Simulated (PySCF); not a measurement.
# C7H11N: runs on many settings

Aim: see how C7H11N (`C=C[C@@H]1CC=NCC1`) answers to the choice of functional, basis, grid and SCF options, and what happens with inputs that are wrong on purpose.

Computed with PySCF 2.14.0, with density-fitted response routines of our own, on a single molecule, in the gas phase or a continuum. Atoms count from 0, in the outputs and in this text.

## 1. The molecule as given

19 atoms, charge 0, multiplicity 1; geometry from: GFN2-xTB.

Bonds of the start (Å): C0–C1 1.32, C1–C2 1.50, C2–C3 1.53, C3–C4 1.50, C4–N5 1.25, N5–C6 1.44, C6–C7 1.53, C7–C2 1.53, C0–H8 1.08, C0–H9 1.08, C1–H10 1.08, C2–H11 1.10, C3–H12 1.09, C3–H13 1.10, C4–H14 1.09, C6–H15 1.09, C6–H16 1.10, C7–H17 1.09, C7–H18 1.09.

## 2. Ultraviolet spectrum: PBE0/ANO-RCC-VDZP

What the job is given:

```
{"job": {"kind": "uv", "xc": "PBE0", "basis": "ANO-RCC-VDZP", "nstates": 25, "ntriplets": 5, "tda": false}, "charge": 0, "multiplicity": 1}
C     -2.890313     0.275415     0.103048
C     -1.714797     0.406320    -0.481550
C     -0.406176     0.047580     0.149701
C      0.507126     1.274856     0.260177
C      1.913553     0.865991     0.594600
N      2.415830    -0.280542     0.511775
C      1.634695    -1.391932     0.040969
C      0.335781    -1.012747    -0.672488
H     -3.807978     0.544849    -0.391642
H     -2.985431    -0.108894     1.105742
H     -1.646124     0.794633    -1.490234
H     -0.585502    -0.349536     1.154838
H      0.137738     1.966278     1.021168
H      0.523183     1.817973    -0.690872
H      2.570265     1.654893     0.948924
H      2.285604    -1.971852    -0.620824
H      1.423364    -2.020041     0.913860
H      0.567521    -0.606027    -1.659828
H     -0.288140    -1.897965    -0.804827
```

Method: TDDFT PBE0/ANO-RCC-VDZP, vertical, gas phase, core orbitals frozen in the response.

Started as:

```
OMP_NUM_THREADS=1 python probes_run.py task.json out
```

The driver reads the jobs from task.json and runs them one after another.

Standard output:

```text
coarse grid: 15488 points
cycle   1  E = -327.7327713767  dE =  1.092e+00  |g| = 4.345e-01  |ddm| = 6.013e+00
cycle   2  E = -327.7155600902  dE =  1.721e-02  |g| = 5.335e-01  |ddm| = 1.129e+00
cycle   3  E = -327.7820156185  dE = -6.646e-02  |g| = 1.327e-01  |ddm| = 6.593e-01
cycle   4  E = -327.7856852656  dE = -3.670e-03  |g| = 3.754e-02  |ddm| = 1.525e-01
cycle   5  E = -327.7860030939  dE = -3.178e-04  |g| = 8.092e-03  |ddm| = 4.468e-02
cycle   6  E = -327.7860161142  dE = -1.302e-05  |g| = 3.341e-03  |ddm| = 1.122e-02
cycle   7  E = -327.7860188644  dE = -2.750e-06  |g| = 6.540e-04  |ddm| = 3.607e-03
final grid: 148544 points
cycle   8  E = -327.7770494521  dE = -5.126e-05  |g| = 7.856e-03  |ddm| = 4.984e-02
cycle   9  E = -327.7770465968  dE =  2.855e-06  |g| = 8.673e-03  |ddm| = 1.829e-02
cycle  10  E = -327.7770662104  dE = -1.961e-05  |g| = 8.850e-04  |ddm| = 1.005e-02
cycle  11  E = -327.7770663753  dE = -1.649e-07  |g| = 3.487e-04  |ddm| = 1.098e-03
cycle  12  E = -327.7770664000  dE = -2.470e-08  |g| = 1.183e-04  |ddm| = 4.075e-04
cycle  13  E = -327.7770664030  dE = -2.969e-09  |g| = 3.216e-05  |ddm| = 1.349e-04
cycle  14  E = -327.7770664032  dE = -2.260e-10  |g| = 8.988e-06  |ddm| = 3.386e-05
converged SCF energy = -327.7770664032

Static polarisability (au): isotropic 80.056, principal 64.472 78.403 97.293

Singlet excitations
state   eV       nm        f      main configurations
  1   4.9956    248.2   0.00229   H->L 0.78, H->L+2 0.18
  2   6.1066    203.0   0.00772   H->L+2 0.43, H->L+1 0.32, H->L 0.18
  3   6.2722    197.7   0.00142   H->L+1 0.63, H->L+2 0.34
  4   6.5483    189.3   0.00332   H->L+3 0.98
  5   6.6883    185.4   0.01530   H-1->L 0.90
  6   6.8114    182.0   0.02785   H->L+5 0.72, H->L+4 0.23
  7   6.9622    178.1   0.01395   H->L+4 0.66, H->L+5 0.24
  8   6.9993    177.1   0.02740   H-1->L+2 0.60, H-1->L+1 0.23, H-1->L+4 0.10
  9   7.1476    173.5   0.00040   H-1->L+3 0.97
 10   7.3765    168.1   0.02531   H-2->L 0.65, H-2->L+2 0.14, H-2->L+1 0.08
 11   7.5097    165.1   0.03615   H-1->L+4 0.72, H-1->L+1 0.10
 12   7.6438    162.2   0.25038   H-2->L+1 0.32, H-1->L+1 0.32, H-1->L+2 0.19
 13   7.7434    160.1   0.06309   H-1->L+5 0.41, H-2->L+1 0.41
 14   7.8115    158.7   0.16651   H-1->L+5 0.40, H-1->L+1 0.20, H-2->L+1 0.14
 15   7.8892    157.2   0.10759   H-2->L+2 0.45, H->L+6 0.17, H-2->L+3 0.15
 16   7.9630    155.7   0.00903   H-2->L+3 0.66, H->L+6 0.29
 17   8.0182    154.6   0.08718   H->L+6 0.47, H-2->L+2 0.18, H-2->L+3 0.15
 18   8.2200    150.8   0.00711   H-2->L+5 0.69, H-2->L+4 0.26
 19   8.3255    148.9   0.00389   H-5->L+1 0.44, H-3->L+1 0.14, H-5->L+2 0.14
 20   8.3616    148.3   0.00337   H->L+7 0.83
 21   8.3875    147.8   0.00310   H-2->L+4 0.37, H-3->L 0.21, H-2->L+5 0.09
 22   8.4174    147.3   0.00481   H-3->L 0.35, H-2->L+4 0.23, H-2->L+5 0.12
 23   8.4838    146.1   0.00205   H->L+8 0.89
 24   8.5984    144.2   0.02295   H-4->L 0.70, H-3->L 0.14
 25   8.6952    142.6   0.01104   H-3->L+1 0.38, H-4->L+1 0.19, H-3->L+2 0.12

Triplet excitations (Tamm-Dancoff, eV): 4.1911 4.5088 4.9778 5.9996 6.1950
```

Run time: 2.2 min. Hardware: 1 thread, shared host.

Frontier orbitals and where they lie:

| orbital | eV | atoms |
| --- | --- | --- |
| HOMO−3 | -9.48 | C2 20 %, C7 17 %, H11 11 % |
| HOMO−2 | -8.08 | N5 33 %, C4 28 %, C6 11 % |
| HOMO−1 | -7.43 | C0 39 %, C1 31 %, C2 7 % |
| HOMO | -6.64 | N5 51 %, C4 14 %, C6 11 % |
| LUMO | 0.25 | C4 26 %, N5 21 %, H16 6 % |
| LUMO+1 | 0.54 | C0 27 %, C1 25 %, H9 5 % |
| LUMO+2 | 0.62 | C4 13 %, N5 11 %, C0 11 % |

With each of the 25 states as a Gaussian band of 0.4 eV half-width at 1/e, the curve within the window shown has maxima at 160 nm (ε 27,000) L/(mol cm). Beyond the last state computed it falls off for lack of states. The curve at chosen wavelengths:

```csv
nm,ε (L/mol/cm)
138,695
144,2668
150,8894
155,20296
161,26298
167,16472
173,7165
178,4450
184,3212
190,1975
196,1047
201,648
207,396
213,222
219,106
224,59
230,48
236,64
242,84
247,92
253,88
259,71
265,50
270,34
276,19
282,10
```

Further results of this job:

| property | computed |
| --- | --- |
| dipole moment (D) | 1.69 |
| polarisability (Å³) | 11.86 |
| HOMO–LUMO gap (eV) | 6.89 |
| −ε(HOMO) (eV) | 6.64 |

## 3. NMR shieldings: CAM-B3LYP/STO-3G

The job, as its differences from that of step 2:

```diff
@@ -1,2 +1,2 @@
-{"job": {"kind": "uv", "xc": "PBE0", "basis": "ANO-RCC-VDZP", "nstates": 25, "ntriplets": 5, "tda": false}, "charge": 0, "multiplicity": 1}
+{"job": {"kind": "nmr", "xc": "CAM-B3LYP", "basis": "STO-3G", "pop": true, "grid": 3, "scf": {"conv": 1e-07}}, "charge": 0, "multiplicity": 1}
 C     -2.890313     0.275415     0.103048
```

Method: GIAO CAM-B3LYP/STO-3G NMR shielding, non-relativistic, gas phase.

Standard output:

```text
final grid: 220616 points
cycle   1  E = -323.7923892505  dE =  1.535e+00  |g| = 3.878e-01  |ddm| = 5.650e+00
cycle   2  E = -323.7816765933  dE =  1.071e-02  |g| = 4.872e-01  |ddm| = 1.010e+00
cycle   3  E = -323.8456361876  dE = -6.396e-02  |g| = 2.909e-02  |ddm| = 5.458e-01
cycle   4  E = -323.8459409015  dE = -3.047e-04  |g| = 1.505e-02  |ddm| = 6.222e-02
cycle   5  E = -323.8460082698  dE = -6.737e-05  |g| = 3.067e-03  |ddm| = 2.254e-02
cycle   6  E = -323.8460108142  dE = -2.544e-06  |g| = 1.192e-03  |ddm| = 4.552e-03
cycle   7  E = -323.8460112039  dE = -3.897e-07  |g| = 4.417e-04  |ddm| = 1.731e-03
cycle   8  E = -323.8460112650  dE = -6.103e-08  |g| = 5.162e-05  |ddm| = 6.692e-04
converged SCF energy = -323.8460112650

GIAO shielding tensors (ppm)
atom      isotropic    diamagn.    paramagn.     s11        s22        s33       span
  0 C      132.392     252.779    -120.387     41.561    143.043    212.573    171.012
  1 C      121.852     253.434    -131.581     31.177    128.926    205.455    174.278
  2 C      200.387     246.359     -45.971    194.081    198.300    208.782     14.701
  3 C      206.749     245.791     -39.042    193.853    209.375    217.018     23.165
  4 C      116.322     250.606    -134.284     22.632    134.896    191.437    168.805
  5 N       13.867     307.313    -293.447   -351.547     51.842    341.305    692.852
  6 C      192.027     243.014     -50.986    182.385    186.317    207.381     24.996
  7 C      209.624     246.352     -36.729    200.261    210.923    217.688     17.428
  8 H       27.744      29.841      -2.097     24.800     26.072     32.359      7.559
  9 H       27.868      32.519      -4.652     24.247     26.021     33.335      9.088
 10 H       27.641      32.803      -5.162     25.292     26.704     30.927      5.635
 11 H       31.196      35.822      -4.626     26.081     29.251     38.257     12.175
 12 H       31.313      31.752      -0.439     25.826     29.052     39.060     13.234
 13 H       31.654      32.481      -0.828     26.434     29.088     39.438     13.004
 14 H       25.236      29.047      -3.810     23.415     23.544     28.750      5.335
 15 H       29.611      28.958       0.654     24.385     27.223     37.226     12.842
 16 H       30.161      30.612      -0.451     25.190     27.737     37.557     12.366
 17 H       31.999      33.651      -1.652     26.486     29.557     39.955     13.470
 18 H       31.778      32.376      -0.598     26.312     29.749     39.274     12.962
```

It took 25 s on 1 thread, shared host.

Shifts follow as δ = σ(reference) − σ, with reference shieldings (ppm) from runs at the same level and on the same kind of geometry: ¹H TMS 33.12, ¹³C TMS 237.0, ¹⁵N NH3 296.7. The references are single molecules in the gas phase, so shifts against H2O, NH3, PH3, H3PO4 or CFCl3 are not on the usual liquid scales and can be off by tens of ppm.

| atoms | environment | σ (ppm) | δ (ppm) |
| --- | --- | --- | --- |
| C4 | C=N carbon | 116.3 | 120.7 |
| C1 | alkene CH | 121.9 | 115.1 |
| C0 | terminal =CH2 carbon | 132.4 | 104.6 |
| C6 | sp3 CH2 bonded to N | 192.0 | 45.0 |
| C2 | allylic sp3 CH | 200.4 | 36.6 |
| C3 | sp3 CH2 in a ring | 206.7 | 30.2 |
| C7 | sp3 CH2 in a ring | 209.6 | 27.4 |
| H14 | hydrogen on a C=N carbon | 25.24 | 7.89 |
| H10 | hydrogen on an alkene CH | 27.64 | 5.48 |
| H8 | hydrogen on a terminal =CH2 carbon | 27.74 | 5.38 |
| H9 | hydrogen on a terminal =CH2 carbon | 27.87 | 5.25 |
| H15 | hydrogen on an sp3 CH2 bonded to N | 29.61 | 3.51 |
| H16 | hydrogen on an sp3 CH2 bonded to N | 30.16 | 2.96 |
| H11 | hydrogen on an allylic sp3 CH | 31.20 | 1.93 |
| H12 | hydrogen on an sp3 CH2 in a ring | 31.31 | 1.81 |
| H13 | hydrogen on an sp3 CH2 in a ring | 31.65 | 1.47 |
| H18 | hydrogen on an sp3 CH2 in a ring | 31.78 | 1.34 |
| H17 | hydrogen on an sp3 CH2 in a ring | 32.00 | 1.12 |
| N5 | imine nitrogen | 13.9 | 282.8 |

The run also stored atomic charges by several schemes (e):

| atoms | Mulliken | IAO | Hirshfeld | ESP fit |
| --- | --- | --- | --- | --- |
| C0 | -0.18 | -0.27 | -0.07 | -0.28 |
| C1 | -0.08 | -0.13 | -0.03 | -0.13 |
| C2 | -0.06 | -0.12 | 0.02 | 0.36 |
| C3 | -0.16 | -0.28 | -0.02 | -0.37 |
| C4 | 0.02 | -0.04 | 0.04 | 0.43 |
| N5 | -0.24 | -0.18 | -0.19 | -0.59 |
| C6 | -0.08 | -0.20 | 0.05 | 0.32 |
| C7 | -0.15 | -0.26 | -0.02 | -0.33 |

Mayer bond orders: C0–C1 1.98, C1–C2 1.00, C2–C3 0.97, C3–C4 0.98, C4–N5 1.95, N5–C6 0.99, C6–C7 0.98, C7–C2 0.97.

Ring of atoms C2, C3, C4, N5, C6, C7: NICS(0) -1.1, NICS(1) -2.2, NICS(1)zz 0.1 ppm (means of both faces).

## 4. Shielding tensors: PBE0/pcSseg-1

The job, as its differences from that of step 3:

```diff
@@ -1,2 +1,2 @@
-{"job": {"kind": "nmr", "xc": "CAM-B3LYP", "basis": "STO-3G", "pop": true, "grid": 3, "scf": {"conv": 1e-07}}, "charge": 0, "multiplicity": 1}
+{"job": {"kind": "nmr", "xc": "PBE0", "basis": "pcSseg-1", "pop": true, "scf": {"level_shift": 0.2}}, "charge": 0, "multiplicity": 1}
 C     -2.890313     0.275415     0.103048
```

With the program's defaults for keys left out, this is: GIAO PBE0/pcSseg-1 NMR shielding, non-relativistic, gas phase.

Standard output:

```text
final grid: 148544 points
cycle   1  E = -327.5947595720  dE =  1.086e+00  |g| = 4.037e-01  |ddm| = 3.835e+00
cycle   2  E = -327.6108232014  dE = -1.606e-02  |g| = 3.891e-01  |ddm| = 7.144e-01
cycle   3  E = -327.6400475465  dE = -2.922e-02  |g| = 5.866e-02  |ddm| = 2.289e-01
cycle   4  E = -327.6408932480  dE = -8.457e-04  |g| = 1.904e-02  |ddm| = 7.659e-02
cycle   5  E = -327.6409860993  dE = -9.285e-05  |g| = 3.423e-03  |ddm| = 2.787e-02
cycle   6  E = -327.6409894158  dE = -3.317e-06  |g| = 1.549e-03  |ddm| = 6.051e-03
cycle   7  E = -327.6409900456  dE = -6.298e-07  |g| = 4.572e-04  |ddm| = 2.223e-03
cycle   8  E = -327.6409901215  dE = -7.586e-08  |g| = 1.037e-04  |ddm| = 9.187e-04
cycle   9  E = -327.6409901292  dE = -7.729e-09  |g| = 5.553e-05  |ddm| = 3.919e-04
cycle  10  E = -327.6409901309  dE = -1.741e-09  |g| = 1.855e-05  |ddm| = 1.644e-04
cycle  11  E = -327.6409901312  dE = -3.147e-10  |g| = 7.630e-06  |ddm| = 7.543e-05
level shift removed, Fock matrix diagonalised once more
converged SCF energy = -327.6409901312

GIAO shielding tensors (ppm)
atom      isotropic    diamagn.    paramagn.     s11        s22        s33       span
  0 C       66.934     253.501    -186.567    -43.035     85.430    158.406    201.442
  1 C       34.196     255.059    -220.863    -89.823     47.290    145.121    234.944
  2 C      145.072     247.580    -102.508    129.394    141.887    163.935     34.540
  3 C      148.320     251.920    -103.600    125.389    152.533    167.039     41.650
  4 C       21.984     251.177    -229.193    -88.057     27.929    126.081    214.138
  5 N     -110.533     329.295    -439.828   -475.424   -140.751    284.576    760.000
  6 C      133.470     246.111    -112.641    118.794    128.651    152.966     34.172
  7 C      154.400     250.364     -95.964    143.809    155.650    163.739     19.930
  8 H       26.499      28.529      -2.031     23.606     25.323     30.567      6.961
  9 H       26.322      32.024      -5.702     22.750     25.518     30.698      7.948
 10 H       25.838      31.930      -6.092     23.185     25.138     29.192      6.007
 11 H       29.723      34.930      -5.207     27.199     28.183     33.788      6.589
 12 H       29.652      31.796      -2.144     25.935     28.262     34.760      8.825
 13 H       29.927      31.997      -2.071     27.215     28.374     34.191      6.976
 14 H       23.741      28.140      -4.399     20.885     23.118     27.219      6.334
 15 H       27.417      28.807      -1.390     23.286     26.016     32.949      9.664
 16 H       27.889      30.081      -2.192     24.739     26.450     32.479      7.740
 17 H       30.401      32.858      -2.458     26.633     29.281     35.288      8.654
 18 H       30.220      32.223      -2.002     26.389     29.079     35.192      8.803
```

It took 82 s on 1 thread, shared host.

This run: δ C4 164.9, C1 152.7, C0 120.0, C6 53.5, H14 7.98, H10 5.88 ppm.

(Part 1 of 2 ends here.)
